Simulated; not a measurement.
# RuC (triplet): from Hartree-Fock to the top rungs, def2-SVP

The task here is to estimate one member of a computed series from the others.

Program: an electronic-structure code, Gaussian basis. Level of theory: def2-SVP, core rule «outside noble gas», up to 5 orbitals frozen. These are calculated values, not measurements.

To be run: UHF; CCSD(T) on ROHF; CCSD(T) on UHF; CISD as a restricted active space (open shells left free, so some higher excitations enter); CCSDT(Q) on ROHF; CCSDT(Q) on UHF; CASSCF and MRCISD+Q, 12 electrons in 10 orbitals; CASSCF and NEVPT2, 12 electrons in 10 orbitals.

12 further runs of the same task are left out: 4 for a known fault of the program, 3 that didn't finish, 5 set aside as unsound or not needed. Runs told in other sessions of the task aren't counted.

## What is computed

The geometry is a PBE0/def2-TZVP stationary point (not a proven minimum) of the parent state, kept for this charge and spin. No spin-orbit coupling is included. Elements past krypton take def2 core potentials.

2 atoms, charge 0, spin multiplicity 3.

Atoms are counted from 1 here; the program's logs count them from 0.

Bond lengths: Ru1–C2 1.575 Å.

Geometry (Å):

```xyz
2
charge 0, multiplicity 3
Ru    0.0000    0.0000    0.0000
C     0.0000    0.0000    1.5754
```

The first run:

in.yaml reads:

```yaml
crystal:
  periodic: [false, false, false]
  atoms:
    - {symbol: Ru, position_ang: [0.000000, 0.000000, 0.000000]}
    - {symbol: C, position_ang: [0.000000, 0.000000, 1.575400]}
basis:
  gaussian: {orbitals: def2-SVP}
magnetization: {spin_polarized: true, initial_magnetization: 2}
hamiltonian: {xc: hf}
output: {orbitals: {seedname: orbitals}}
```

Run with:

```bash
> dft run in.yaml --threads 1 --pin off --events-out ev --progress --plain --max-ram 2393MiB
```

Steps of the session up to this table: UHF; CCSD(T) on ROHF; CCSD(T) on UHF; CISD as a restricted active space (open shells left free, so some higher excitations enter); CCSDT(Q) on ROHF; CCSDT(Q) on UHF; CASSCF and MRCISD+Q, 12 electrons in 10 orbitals; CASSCF and NEVPT2, 12 electrons in 10 orbitals.

One table of the session follows, with a row left open; its other results are not shown here.

It belongs to the step «Misses and costs». 

| method | from RCCSDT(Q) (meV) |
| --- | --- |
| ROHF | +10442.6 |
| UHF | +9827.9 |
| RMP2 | -520.5 |
| UMP2 | +1176.6 |
| RCCSD | +674.8 |
| UCCSD | +593.4 |
| RCCSD(T) | +98.2 |
| UCCSD(T) | ? |
| RCCSDT | +126.8 |
| UCCSDT | +82.8 |
| RCCSDT(Q) | 0 |
| UCCSDT(Q) | -27.3 |
| CASSCF valence | +5919.9 |
| NEVPT2 valence | +972.1 |
| MRCISD valence | +535.6 |
| MRCISD+Q valence | +142.5 |

Q: Estimate the row for UCCSD(T) from the others.

**Answer.** from RCCSDT(Q) (meV): +124.2. In the column «from RCCSDT(Q) (meV)» it lies between RCCSD(T) (+98.2) and RCCSDT (+126.8).

Not comparable, so not listed: CISD as a restricted active space (open shells left free, so some higher excitations enter) (they don't share determinant, frozen orbitals or solution with the rows shown, or repeat one).

To keep in mind: The determinant of HF (⟨S²⟩ 2.72) is far from a pure spin state, so its energy mixes those of several spin states; that is harmless only where they are near-degenerate. The determinant of CCSD(T) (⟨S²⟩ 2.72) is far from a pure spin state, so its energy mixes those of several spin states; high orders of coupled cluster remove much of that, low ones don't. The determinant of CCSDT(Q) (⟨S²⟩ 2.72) is far from a pure spin state, so its energy mixes those of several spin states; high orders of coupled cluster remove much of that, low ones don't. The program flags UCCSD(T) as in doubt, so read those rows with care; the flags are large difference, large orbital response. Restricted and unrestricted rows rest on different reference determinants; a gap between their highest levels can come from leftover correlation error, from unlike frozen cores or from another state. Warnings in the runs' records: large orbital response.

Run times: 8 timed runs behind this (inputs of 2 atoms) took 1.8 to 49 s of wall time each (median 11 s), on one thread of Arm Neoverse V2. Of these: CCSD(T)/def2-SVP (2 runs), 13 to 17 s each; CCSDT(Q)/def2-SVP (2 runs), 47 to 49 s each. This isn't a like-for-like benchmark. The hosts were shared with other jobs. The program was a development build.
